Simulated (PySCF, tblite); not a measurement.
**C₇H₇BrSi: geometry, infrared bands and NMR shifts**

Aim: predict the infrared bands and NMR shifts of C₇H₇BrSi (`CC#CC1=C(Br)C=C[SiH2]1`).

Computed with tblite 0.8.0 and PySCF 2.14.0, with density-fitted response routines of our own, on a single molecule in the gas phase. Atoms count from 0, in the outputs and in this text.

## 1. The starting structure

16 atoms, charge 0, multiplicity 1; geometry from: force field or distance geometry start.

Bonds of the start (Å): C0–C1 1.45, C1–C2 1.22, C2–C3 1.40, C3–C4 1.35, C4–Br5 1.86, C4–C6 1.46, C6–C7 1.35, C7–Si8 1.88, Si8–C3 1.87, C0–H9 1.10, C0–H10 1.10, C0–H11 1.10, C6–H12 1.08, C7–H13 1.07, Si8–H14 1.49, Si8–H15 1.48.

## 2. Optimising the geometry with GFN2-xTB

What the job is given:

```
{"job": {"kind": "relax", "xc": "GFN2-xTB", "basis": "xTB"}, "charge": 0, "multiplicity": 1}
C     -3.643800     0.227000    -0.366800
C     -2.206600     0.110900    -0.238300
C     -1.001800    -0.007900    -0.114400
C      0.388100    -0.138100     0.001400
C      1.129300    -1.260000    -0.147700
Br     0.490900    -2.943500    -0.607700
C      2.567400    -1.073000     0.045500
C      2.955000     0.178400     0.377300
Si     1.466600     1.319400     0.462500
H     -4.168000    -0.578700     0.171200
H     -4.005400     1.180300     0.042200
H     -3.952600     0.180300    -1.416400
H      3.254700    -1.900700    -0.047000
H      3.955600     0.521000     0.562600
H      1.242400     1.827300     1.846000
H      1.520600     2.366400    -0.581600
```

On the command line:

```
$ OMP_NUM_THREADS=1 python probes_run.py task.json out
```

The driver reads the jobs from task.json and runs them one after another.

Output:

```text
step      E/eV     max force
  0    -660.02257    1.229
  1    -660.06637    2.104
  2    -660.08799    1.806
  3    -660.11189    0.537
  4    -660.12130    0.369
  5    -660.13111    0.405
  6    -660.14043    0.229
  7    -660.14435    0.133
  8    -660.14637    0.089
  9    -660.14747    0.108
 10    -660.14869    0.133
 11    -660.14984    0.104
 12    -660.15074    0.065
 13    -660.15134    0.051
 14    -660.15180    0.048
 15    -660.15220    0.052
 16    -660.15250    0.045
 17    -660.15268    0.034
 18    -660.15278    0.029
 19    -660.15288    0.027
 20    -660.15300    0.036
 21    -660.15314    0.032
 22    -660.15329    0.037
 23    -660.15343    0.037
 24    -660.15361    0.039
 25    -660.15381    0.043
 26    -660.15398    0.037
 27    -660.15409    0.027
 28    -660.15419    0.025
 29    -660.15436    0.036
 30    -660.15466    0.051
 31    -660.15510    0.061
 32    -660.15555    0.050
 33    -660.15591    0.050
 34    -660.15621    0.048
 35    -660.15649    0.048
 36    -660.15675    0.046
 37    -660.15692    0.038
 38    -660.15703    0.028
 39    -660.15714    0.029
 40    -660.15724    0.025
 41    -660.15731    0.016
 42    -660.15734    0.012
 43    -660.15736    0.011
 44    -660.15738    0.013
 45    -660.15741    0.013
 46    -660.15745    0.013
 47    -660.15748    0.013
 48    -660.15750    0.009
```

Step by step: (not every step is listed)

```csv
step,energy from step 0 (eV),largest force (eV/Å)
0,0.0000,1.2287
1,-0.0438,2.1038
2,-0.0654,1.8059
3,-0.0893,0.5366
4,-0.0987,0.3688
5,-0.1085,0.4047
6,-0.1179,0.2293
7,-0.1218,0.1327
8,-0.1238,0.0890
11,-0.1273,0.1040
14,-0.1292,0.0476
17,-0.1301,0.0341
20,-0.1304,0.0364
23,-0.1309,0.0366
26,-0.1314,0.0370
29,-0.1318,0.0359
32,-0.1330,0.0500
35,-0.1339,0.0481
38,-0.1345,0.0284
41,-0.1347,0.0163
43,-0.1348,0.0112
44,-0.1348,0.0133
45,-0.1348,0.0132
46,-0.1349,0.0128
47,-0.1349,0.0127
48,-0.1349,0.0088
```

Distances of close pairs at the start and the end, largest changes first:

| bond | before (Å) | after (Å) | change (Å) |
| --- | --- | --- | --- |
| C4–Br5 | 1.858 | 1.908 | +0.050 |
| C3–Si8 | 1.871 | 1.905 | +0.034 |
| Si8–H14 | 1.491 | 1.461 | -0.030 |
| Si8–H15 | 1.480 | 1.461 | -0.018 |
| C4–C6 | 1.463 | 1.447 | -0.016 |
| C0–H9 | 1.102 | 1.090 | -0.011 |
| C6–C7 | 1.351 | 1.340 | -0.011 |
| C1–C2 | 1.217 | 1.206 | -0.011 |

The next job starts from the end point, and lists it.

## 3. Harmonic vibrations with GFN2-xTB

What the job is given:

```
{"job": {"kind": "ir", "xc": "GFN2-xTB", "basis": "xTB"}, "charge": 0, "multiplicity": 1}
C     -3.652382     0.163621    -0.380060
C     -2.219434     0.089202    -0.230732
C     -1.020725     0.032544    -0.106498
C      0.361838    -0.039810     0.034347
C      1.103810    -1.154557    -0.134210
Br     0.368846    -2.852995    -0.599448
C      2.534817    -1.049246     0.052219
C      2.989924     0.168172     0.379359
Si     1.551177     1.378235     0.486511
H     -4.125960    -0.662720     0.150236
H     -4.026494     1.105791     0.020950
H     -3.917632     0.096445    -1.435548
H      3.149207    -1.928292    -0.077296
H      4.036736     0.360146     0.540226
H      1.293414     1.887367     1.831496
H      1.565258     2.415042    -0.542964
```

Output:

```text
mode    cm-1     km/mol
  1     -36.6      0.09
  2      53.3      0.75
  3      78.7      0.52
  4     125.6      0.67
  5     194.2      0.68
  6     228.9      2.46
  7     241.8      0.96
  8     273.6      1.71
  9     282.3      0.25
 10     382.0      7.85
 11     384.5      1.70
 12     435.1      9.86
 13     447.8      0.70
 14     513.4     73.44
 15     554.6      2.27
 16     579.8     11.71
 17     621.7    116.75
 18     705.8      5.90
 19     744.3    279.48
 20     753.4     40.88
 21     817.4     35.62
 22     905.5      1.79
 23     945.4     55.51
 24    1013.5      9.87
 25    1026.2      6.54
 26    1075.8     15.41
 27    1120.1     27.49
 28    1282.7     68.99
 29    1304.8      7.59
 30    1388.1      7.50
 31    1449.2      5.39
 32    1450.7      5.89
 33    1524.8     39.39
 34    1582.0     16.25
 35    2281.6    284.70
 36    2282.6    302.89
 37    2338.4    129.13
 38    2995.0     17.21
 39    2997.5     22.32
 40    3005.6     30.30
 41    3076.0     25.04
 42    3108.3     31.59
```

The strongest bands and the atoms that carry them (share of the mass-weighted mode):

```csv
cm⁻¹,km/mol,atoms
513,73.4,"H14 20 %, H15 20 %, C7 14 %, Si8 13 %"
622,116.8,"H15 32 %, H14 32 %, Si8 12 %"
744,279.5,"H15 45 %, H14 45 %"
945,55.5,"C3 40 %, C0 26 %, C2 10 %"
1283,69.0,"C3 23 %, H12 20 %, C1 14 %, C2 13 %"
2282,284.7,H15 97 %
2283,302.9,H14 97 %
2338,129.1,"C1 50 %, C2 48 %"
```

## 4. Shielding tensors: PBE0/pcSseg-1

Same as in step 3 but for these lines:

```diff
@@ -1,2 +1,2 @@
-{"job": {"kind": "ir", "xc": "GFN2-xTB", "basis": "xTB"}, "charge": 0, "multiplicity": 1}
+{"job": {"kind": "nmr", "xc": "PBE0", "basis": "pcSseg-1"}, "charge": 0, "multiplicity": 1}
 C     -3.652382     0.163621    -0.380060
```

Method: GIAO PBE0/pcSseg-1 NMR shielding, non-relativistic, gas phase.

Output:

```text
coarse grid: 67312 points
cycle   1  E = -3133.3826129908  dE =  1.872e-01  |g| = 8.117e-01  |ddm| = 4.516e+00
cycle   2  E = -3133.3559580083  dE =  2.665e-02  |g| = 6.550e-01  |ddm| = 1.226e+00
cycle   3  E = -3133.4209941141  dE = -6.504e-02  |g| = 2.999e-01  |ddm| = 9.453e-01
cycle   4  E = -3133.4436605369  dE = -2.267e-02  |g| = 9.090e-02  |ddm| = 4.065e-01
cycle   5  E = -3133.4456500343  dE = -1.989e-03  |g| = 1.651e-02  |ddm| = 1.181e-01
cycle   6  E = -3133.4457013896  dE = -5.136e-05  |g| = 1.071e-02  |ddm| = 2.978e-02
cycle   7  E = -3133.4457304407  dE = -2.905e-05  |g| = 2.645e-03  |ddm| = 1.236e-02
cycle   8  E = -3133.4457320863  dE = -1.646e-06  |g| = 8.592e-04  |ddm| = 3.684e-03
final grid: 141064 points
cycle   9  E = -3133.4457373374  dE =  1.411e-07  |g| = 1.199e-03  |ddm| = 3.897e-03
cycle  10  E = -3133.4457367336  dE =  6.038e-07  |g| = 1.985e-03  |ddm| = 3.125e-03
cycle  11  E = -3133.4457376347  dE = -9.011e-07  |g| = 3.879e-04  |ddm| = 1.954e-03
cycle  12  E = -3133.4457376741  dE = -3.937e-08  |g| = 3.728e-05  |ddm| = 4.347e-04
cycle  13  E = -3133.4457376745  dE = -3.706e-10  |g| = 5.711e-06  |ddm| = 4.420e-05
converged SCF energy = -3133.4457376745

GIAO shielding tensors (ppm)
atom      isotropic    diamagn.    paramagn.     s11        s22        s33       span
  0 C      179.990     254.937     -74.947    172.966    173.761    193.243     20.277
  1 C       72.908     269.310    -196.403     17.887     25.065    175.771    157.883
  2 C      102.007     241.818    -139.811     14.240     15.029    276.752    262.512
  3 C       56.919     268.037    -211.118    -35.493     53.278    152.972    188.465
  4 C       26.190     252.431    -226.241    -75.755     67.400     86.925    162.679
  5 Br    1954.923    3123.371   -1168.448   1294.286   1839.363   2731.121   1436.835
  6 C       25.391     250.142    -224.750    -86.319     43.780    118.714    205.034
  7 C       56.985     262.865    -205.879    -45.777     46.390    170.343    216.120
  8 Si     391.785     881.817    -490.032    342.558    387.569    445.228    102.670
  9 H       29.296      28.939       0.357     24.110     27.950     35.828     11.718
 10 H       29.390      28.837       0.553     24.122     27.711     36.337     12.215
 11 H       29.298      28.905       0.393     24.296     27.662     35.935     11.638
 12 H       24.527      30.045      -5.518     21.706     22.833     29.043      7.337
 13 H       25.759      28.646      -2.887     24.894     25.600     26.783      1.889
 14 H       27.074      28.829      -1.755     23.715     25.218     32.287      8.572
 15 H       27.075      28.833      -1.757     23.732     25.213     32.281      8.549
```

It took 97 s on 1 thread of Arm Neoverse N1, shared host; peak memory 0.99 GiB.

Shifts follow as δ = σ(reference) − σ, with reference shieldings (ppm) from runs at the same level and on the same kind of geometry: 1H TMS 31.72, 13C TMS 186.9, 29Si TMS 349.2, 79Br HBr 2622. The references are single molecules in the gas phase. Atoms listed in one row are averaged.

```
       atoms                                                environment  σ (ppm)  δ (ppm)  δ scaled to CDCl3
          C6                                                  alkene CH     25.4    161.5              155.7
          C4                            fully substituted alkene carbon     26.2    160.7              140.1
          C3                            fully substituted alkene carbon     56.9    130.0              125.0
          C7                                                  alkene CH     57.0    129.9              124.9
          C1                                              alkyne carbon     72.9    114.0              109.4
          C2                                              alkyne carbon    102.0     84.9               81.0
          C0                                  propargylic methyl carbon    180.0      6.9                4.9
         H12                                   hydrogen on an alkene CH    24.53     7.19               6.88
         H13                                   hydrogen on an alkene CH    25.76     5.96               5.72
    H14, H15  hydrogen on a silicon bonded to 2 C, in a 5-membered ring    27.07     4.64                  –
H9, H10, H11                    hydrogen on a propargylic methyl carbon    29.33     2.39               2.36
         Br5                                        bromine bonded to C     1955      667                  –
         Si8           silicon bonded to 2 C, 2 H, in a 5-membered ring    391.8    -42.6                  –
```

The scaled column applies a straight-line fit of computed shieldings to shifts measured in CDCl3, with any fitted terms for Cl, Br or S neighbours (root-mean-square error 0.16 ppm for H, 1.9 ppm for C).

The run also stored atomic charges by several schemes (e):

```csv
atoms,Mulliken,IAO,Hirshfeld,ESP fit
C0,-0.20,-0.43,-0.10,-0.59
C1,-0.34,-0.03,-0.04,0.37
C2,0.30,-0.07,-0.08,-0.67
C3,-0.50,-0.29,-0.10,0.38
C4,-0.16,-0.05,0.00,-0.24
Br5,-0.09,0.01,-0.02,0.00
C6,0.04,-0.13,-0.05,-0.03
C7,-0.38,-0.43,-0.14,-0.43
Si8,0.79,0.78,0.35,0.48
```

Mayer bond orders: C0–C1 1.26, C1–C2 2.21, C2–C3 1.11, C3–C4 1.70, C4–Br5 1.08, C4–C6 1.06, C6–C7 1.81, C7–Si8 0.90, Si8–C3 0.79.

Ring of atoms C3, C4, C6, C7, Si8: NICS(0) 0.1, NICS(1) -1.8, NICS(1)zz 2.5 ppm (means of both faces).

## 5. Results

| quantity | value |
| --- | --- |
| strongest single infrared mode (GFN2-xTB) | 2283 cm⁻¹, 303 km/mol |
| zero-point energy (GFN2-xTB) | 66.6 kcal/mol |
| 13C shifts against TMS (PBE0/pcSseg-1) | 161.5, 160.7, 130.0, 129.9, 114.0, 84.9, 6.9 ppm |
| 1H shifts against TMS (PBE0/pcSseg-1, means over atoms taken as alike) | 7.19, 5.96, 4.64, 2.39 ppm |
| 79Br shifts against HBr (PBE0/pcSseg-1) | 667 ppm |
| 29Si shifts against TMS (PBE0/pcSseg-1) | -42.6 ppm |

What this shows: Relaxing lowered the energy by 0.135 eV in 48 steps; the close pair that moved most is C4–Br5, from 1.858 to 1.908 Å. The lowest mode is imaginary (37i cm⁻¹), so the xTB geometry is not a minimum. Unscaled tight-binding wavenumbers are off by several per cent, some by more. Its intensities can rank the bands wrongly. C4 stands next to heavy halogen, whose spin-orbit shielding this run leaves out, so the computed shift lies too far downfield, most of all for carbon beside Br or I. At PBE0/pcSseg-1: The widest tensor belongs to Br5: span 1437 ppm, with a paramagnetic part of -1168 ppm. Spin-orbit coupling is left out, which matters for shieldings and couplings at and beside the heavy atoms.
